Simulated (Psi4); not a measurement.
# M06-2X/pcseg-3 (density fitting, sweep point 4) run of [SiF5]− (SMILES F[Si-](F)(F)(F)F), part 2 of 2

Psi4 1.11.

## 3. Doublet neutral SiF5

f5si.dat

```
memory 1600 MB

molecule geom {
  0 2
  F     -0.716900    -1.106000     1.023500
  Si     0.000000     0.000000     0.000000
  F     -1.466700     0.583500    -0.396400
  F      0.651500    -1.218400    -0.860200
  F      0.716500     1.105800    -1.024000
  F      0.815500     0.635100     1.257000
  units angstrom
  symmetry c1
}

set globals {
  reference uks
  puream true
  scf_type df
  dft_radial_points 99
  dft_spherical_points 590
  maxiter 100
}

result, w = energy("m06-2x/pcseg-3", return_wfn=True)
```

Run with:

```
$ psi4 -n 1 f5si.dat f5si.out
```

f5si.out:

```text
Psi4 1.11 release

   => Loading Basis Set <=

    Name: PCSEG-3
    Role: ORBITAL
    Keyword: BASIS

         ---------------------------------------------------------
                                   SCF
                              UKS Reference
                        1 Threads,   1525 MiB Core
         ---------------------------------------------------------

  ==> Geometry <==

    Molecular point group: c1
    Full point group: C1

    Geometry (in Angstrom), charge = 0, multiplicity = 2:

       Center              X                  Y                   Z               Mass
    ------------   -----------------  -----------------  -----------------  -----------------
         F           -0.716884550243    -1.106000000000     1.023515449757    18.998403162730
         SI           0.000015449757     0.000000000000     0.000015449757    27.976926534650
         F           -1.466684550243     0.583500000000    -0.396384550243    18.998403162730
         F            0.651515449757    -1.218400000000    -0.860184550243    18.998403162730
         F            0.716515449757     1.105800000000    -1.023984550243    18.998403162730
         F            0.815515449757     0.635100000000     1.257015449757    18.998403162730

  Running in c1 symmetry.

  Rotational constants: A =      0.11167  B =      0.09300  C =      0.09297 [cm^-1]
  Rotational constants: A =   3347.67523  B =   2788.00933  C =   2787.25708 [MHz]
  Nuclear repulsion =  371.609766715428236

  Charge       = 0
  Multiplicity = 2
  Electrons    = 59
  Nalpha       = 30
  Nbeta        = 29

  ==> Algorithm <==

  SCF Algorithm Type is DF.
  DIIS enabled.
  MOM disabled.
  Fractional occupation disabled.
  Guess Type is SAD.
  Energy threshold   = 1.00e-06
  Density threshold  = 1.00e-06
  Integral threshold = 1.00e-12

  ==> Primary Basis <==

  Basis Set: PCSEG-3
    Blend: PCSEG-3
    Number of shells: 98
    Number of basis functions: 364
    Number of Cartesian functions: 460
    Spherical Harmonics?: true
    Max angular momentum: 4

  ==> DFT Potential <==

   => LibXC <=

    Version 7.1.2

   => Composite Functional: M06-2X <=

    Deriv               =              1
    GGA                 =           TRUE
    Meta                =           TRUE

    Exchange Hybrid     =           TRUE
    MP2 Hybrid          =          FALSE

   => Exchange Functionals <=

    1.0000   XC_HYB_MGGA_X_M06_2X

   => Exact (HF) Exchange <=

    0.5400               HF

   => Correlation Functionals <=

    1.0000   XC_MGGA_C_M06_2X

   => LibXC Density Thresholds  <==

    XC_MGGA_C_M06_2X:  1.00E-12
    XC_HYB_MGGA_X_M06_2X:  1.00E-15

   => Molecular Quadrature <=

    Radial Scheme          =       TREUTLER
    Pruning Scheme         =           NONE
    Nuclear Scheme         =       TREUTLER

    Blocking Scheme        =         OCTREE
    BS radius alpha        =              1
    Pruning alpha          =              1
    Radial Points          =             99
    Spherical Points       =            590
    Total Points           =         338419
    Total Blocks           =           2492
    Max Points             =            256
    Max Functions          =            336
    Weights Tolerance      =       1.00E-15

   => Loading Basis Set <=

    Name: (PCSEG-3 AUX)
    Role: JKFIT
    Keyword: DF_BASIS_SCF

  ==> Integral Setup <==

  DFHelper Memory: AOs need 0.504 GiB; user supplied 0.504 GiB.
  SCF_SUBTYPE=INCORE selected. In-core MEM_DF algorithm will be used.
  Using in-core AOs.

  ==> MemDFJK: Density-Fitted J/K Matrices <==

    J tasked:                   Yes
    K tasked:                   Yes
    wK tasked:                   No
    Memory [MiB]:               515
    Algorithm:                 Core
    Schwarz Cutoff:           1E-12
    Mask sparsity (%):       6.3519
    Fitting Condition:        1E-10

   => Auxiliary Basis Set <=

  Basis Set: (PCSEG-3 AUX)
    Blend: DEF2-UNIVERSAL-JKFIT
    Number of shells: 163
    Number of basis functions: 513
    Number of Cartesian functions: 620
    Spherical Harmonics?: true
    Max angular momentum: 4

  Cached 10.0% of DFT collocation blocks in 0.583 [GiB].

  Minimum eigenvalue in the overlap matrix is 7.8156345696E-05.
  Reciprocal condition number of the overlap matrix is 1.0418701384E-05.
    Using symmetric orthogonalization.

  ==> Pre-Iterations <==

  SCF Guess: Superposition of Atomic Densities via on-the-fly atomic UHF (no occupation information).

   -------------------------
    Irrep   Nso     Nmo
   -------------------------
     A        364     364
   -------------------------
    Total     364     364
   -------------------------

  ==> Iterations <==

                           Total Energy        Delta E     RMS |[F,P]|

   @DF-UKS iter SAD:  -788.03052916327090   -7.88031e+02   0.00000e+00
   @DF-UKS iter   1:  -788.82366562851644   -7.93136e-01   1.45427e-03 ADIIS/DIIS
   @DF-UKS iter   2:  -788.82228494608137    1.38068e-03   1.57638e-03 ADIIS/DIIS
   @DF-UKS iter   3:  -788.90569874764810   -8.34138e-02   1.15734e-04 ADIIS/DIIS
   @DF-UKS iter   4:  -788.90620946658487   -5.10719e-04   7.46573e-05 DIIS
   @DF-UKS iter   5:  -788.90646675708194   -2.57290e-04   2.73406e-05 DIIS
   @DF-UKS iter   6:  -788.90652572221995   -5.89651e-05   1.74460e-05 DIIS
   @DF-UKS iter   7:  -788.90655340664171   -2.76844e-05   8.08296e-06 DIIS
   @DF-UKS iter   8:  -788.90657196468021   -1.85580e-05   3.42643e-06 DIIS
   @DF-UKS iter   9:  -788.90657721896230   -5.25428e-06   1.81217e-06 DIIS
   @DF-UKS iter  10:  -788.90657779239621   -5.73434e-07   2.40338e-06 DIIS
   @DF-UKS iter  11:  -788.90657817319095   -3.80795e-07   4.29872e-07 DIIS
  Energy and wave function converged.

  ==> Post-Iterations <==

   Electrons on quadrature grid:
      Nalpha   =   29.9999999476 ; deviation = -5.237e-08
      Nbeta    =   28.9999999191 ; deviation = -8.089e-08
      Ntotal   =   58.9999998667 ; deviation = -1.333e-07

   @Spin Contamination Metric:   1.073386420E-02
   @S^2 Expected:                7.500000000E-01
   @S^2 Observed:                7.607338642E-01
   @S   Expected:                5.000000000E-01
   @S   Observed:                5.000000000E-01

    Orbital Energies [Eh]
    ---------------------

    Alpha Occupied:

       1A    -67.164471     2A    -25.329383     3A    -25.326489
       4A    -25.326464     5A    -25.322550     6A    -25.248414
       7A     -5.699961     8A     -4.015490     9A     -4.014536
      10A     -4.014471    11A     -1.445839    12A     -1.410762
      13A     -1.409987    14A     -1.391259    15A     -1.341919
      16A     -0.753323    17A     -0.692925    18A     -0.686630
      19A     -0.671793    20A     -0.662387    21A     -0.640482
      22A     -0.616996    23A     -0.615302    24A     -0.601149
      25A     -0.597922    26A     -0.587672    27A     -0.583131
      28A     -0.573095    29A     -0.545141    30A     -0.523791

    Alpha Virtual:

      31A      0.035716    32A      0.041350    33A      0.046802
      34A      0.047255    35A      0.172408    36A      0.182646
      37A      0.188668    38A      0.198029    39A      0.200553
      40A      0.208684    41A      0.212372    42A      0.220661
      43A      0.256965    44A      0.281880    45A      0.285484
      46A      0.292797    47A      0.295445    48A      0.302751
      49A      0.323226    50A      0.330704    51A      0.353327
      52A      0.356225    53A      0.376759    54A      0.415729
      55A      0.420523    56A      0.476742    57A      0.483534
      58A      0.534728    59A      0.569837    60A      0.617646
      61A      0.629626    62A      0.672458    63A      0.679157
      64A      0.859185    65A      0.870602    66A      0.873366
      67A      0.888190    68A      0.922500    69A      0.925478
      70A      0.944009    71A      1.010319    72A      1.017456
      73A      1.022294    74A      1.023516    75A      1.028425
      76A      1.032601    77A      1.049545    78A      1.064028
      79A      1.067868    80A      1.068287    81A      1.069179
      82A      1.072108    83A      1.087851    84A      1.110491
      85A      1.125209    86A      1.138971    87A      1.141008
      88A      1.156245    89A      1.192666    90A      1.194005
      91A      1.207534    92A      1.217677    93A      1.255129
      94A      1.261090    95A      1.267725    96A      1.277981
      97A      1.345954    98A      1.357067    99A      1.367350
     100A      1.369321   101A      1.385265   102A      1.402060
     103A      1.504092   104A      1.516339   105A      1.677515
     106A      1.681718   107A      1.690899   108A      1.738541
     109A      1.750144   110A      1.760817   111A      1.803806
[... 71 lines of this table left out ...]
     325A     12.202768   326A     12.227617   327A     12.301281
     328A     12.455132   329A     14.652158   330A     15.976106
     331A     15.977307   332A     16.485985   333A     16.486880
     334A     17.061220   335A     26.687526   336A     26.690445
     337A     26.692828   338A     26.720613   339A     26.733034
     340A     26.737302   341A     26.760084   342A     26.770689
     343A     26.805202   344A     26.851690   345A     26.853830
     346A     26.885333   347A     26.907882   348A     26.927282
     349A     26.943213   350A     26.945169   351A     26.975086
     352A     26.980273   353A     27.000748   354A     27.029504
     355A     27.122564   356A     27.130716   357A     27.202156
     358A     27.253982   359A     27.293436   360A     55.708102
     361A     55.835118   362A     55.915357   363A     55.965160
     364A     56.389389

    Beta Occupied:

       1A    -67.164745     2A    -25.321951     3A    -25.315758
       4A    -25.315734     5A    -25.315693     6A    -25.248562
       7A     -5.700095     8A     -4.015762     9A     -4.014753
      10A     -4.014698    11A     -1.424517    12A     -1.390210
      13A     -1.378024    14A     -1.365966    15A     -1.337600
      16A     -0.744835    17A     -0.670603    18A     -0.665718
      19A     -0.655378    20A     -0.620577    21A     -0.606824
      22A     -0.597090    23A     -0.589270    24A     -0.588107
      25A     -0.563787    26A     -0.547791    27A     -0.526570
      28A     -0.514652    29A     -0.485845

    Beta Virtual:

      30A     -0.359672    31A      0.039638    32A      0.045119
      33A      0.048657    34A      0.050999    35A      0.172974
      36A      0.184887    37A      0.193068    38A      0.201821
      39A      0.204674    40A      0.214564    41A      0.229629
      42A      0.231416    43A      0.259985    44A      0.284854
      45A      0.298560    46A      0.300299    47A      0.304106
      48A      0.308118    49A      0.332645    50A      0.334861
      51A      0.356128    52A      0.357349    53A      0.379946
      54A      0.420381    55A      0.422986    56A      0.478817
      57A      0.485243    58A      0.537031    59A      0.569179
      60A      0.618690    61A      0.628873    62A      0.676512
      63A      0.678915    64A      0.865739    65A      0.871139
      66A      0.875056    67A      0.888504    68A      0.924426
      69A      0.924587    70A      0.946974    71A      1.013813
      72A      1.019693    73A      1.023662    74A      1.031167
      75A      1.031294    76A      1.032064    77A      1.051642
      78A      1.068960    79A      1.069573    80A      1.073669
      81A      1.076536    82A      1.076976    83A      1.094243
      84A      1.121059    85A      1.127591    86A      1.143982
      87A      1.150736    88A      1.161677    89A      1.197565
      90A      1.201297    91A      1.214755    92A      1.220538
      93A      1.255484    94A      1.260809    95A      1.278443
      96A      1.280806    97A      1.347475    98A      1.360133
      99A      1.369854   100A      1.371076   101A      1.392103
     102A      1.403177   103A      1.512567   104A      1.517058
     105A      1.677036   106A      1.682833   107A      1.691141
     108A      1.736361   109A      1.751211   110A      1.760048
[... 72 lines of this table left out ...]
     327A     12.318189   328A     12.469195   329A     14.651716
     330A     15.974254   331A     15.975859   332A     16.484625
     333A     16.485437   334A     17.059617   335A     26.745879
     336A     26.779446   337A     26.780571   338A     26.786465
     339A     26.806458   340A     26.815949   341A     26.829159
     342A     26.834321   343A     26.834983   344A     26.859170
     345A     26.902957   346A     26.928119   347A     26.949355
     348A     26.966328   349A     26.973387   350A     26.981815
     351A     26.994680   352A     27.026940   353A     27.032601
     354A     27.042517   355A     27.143441   356A     27.156035
     357A     27.227082   358A     27.259191   359A     27.333698
     360A     55.710119   361A     55.837303   362A     55.918297
     363A     55.966021   364A     56.391073

    Final Occupation by Irrep:
              A
    DOCC [    29 ]
    SOCC [     1 ]
    NA   [    30 ]
    NB   [    29 ]

  @DF-UKS Final Energy:  -788.90657817319095

   => Energetics <=

    Nuclear Repulsion Energy =            371.6097667154282362
    One-Electron Energy =               -1837.6942734288702468
    Two-Electron Energy =                 712.1806704935654579
    DFT Exchange-Correlation Energy =     -35.0027419533145547
    Empirical Dispersion Energy =           0.0000000000000000
    VV10 Nonlocal Energy =                  0.0000000000000000
    Total Energy =                       -788.9065781731909510

  UHF NO Occupations:
  HONO-2 :   28  A 1.9985164
  HONO-1 :   29  A 1.9975276
  HONO-0 :   30  A 1.0000000
  LUNO+0 :   31  A 0.0024724
  LUNO+1 :   32  A 0.0014836
  LUNO+2 :   33  A 0.0010530
  LUNO+3 :   34  A 0.0000578

Computation Completed

Properties will be evaluated at   0.000000,   0.000000,   0.000000 [a0]

Properties computed using the SCF density matrix

 Multipole Moments:

 ------------------------------------------------------------------------------------
     Multipole            Electronic (a.u.)      Nuclear  (a.u.)        Total (a.u.)
 ------------------------------------------------------------------------------------

 L = 1.  Multiply by 2.5417464519 to convert [e a0] to [Debye]
 Dipole X            :         -0.2141437            0.0000218           -0.2141219
 Dipole Y            :         -0.1308486           -0.0000000           -0.1308486
 Dipole Z            :         -0.2914090            0.0000218           -0.2913872
 Magnitude           :                                                    0.3845466

 ------------------------------------------------------------------------------------

	total time  =        156 seconds =       2.60 minutes

    Psi4 run time: 0:02:35.55
```

Wall time 2.6 min (1 thread of Intel Xeon 6975P-C (Granite Rapids), shared host); peak memory 1.4 GiB.

## 4. Outcome

The summary covers parts 1 to 2.

Level: M06-2X/pcseg-3 (density fitting, sweep point 4).

| quantity | value |
| --- | --- |
| singlet [SiF5]−: total energy | -789.21926 Eh |
| singlet [SiF5]−: HOMO energy | -7.34 eV |
| singlet [SiF5]−: LUMO energy | 5.26 eV |
| singlet [SiF5]−: HOMO–LUMO gap (to an unbound level, set by the basis) | 12.59 eV |
| doublet neutral SiF5: total energy | -788.90658 Eh |
| doublet neutral SiF5: dipole moment | 0.98 D |
| doublet neutral SiF5: HOMO energy (highest over α and β) | -13.22 eV |
| doublet neutral SiF5: LUMO energy (lowest over α and β) | -9.79 eV |
| doublet neutral SiF5: ⟨S²⟩ | 0.761 |
| vertical detachment energy (to the doublet neutral) | 8.508 eV |

**Reading.** Removing an electron at fixed nuclei costs 8.51 eV (196 kcal/mol). The negative HOMO energy of the first species, 7.34 eV, lies 1.17 eV below that difference.
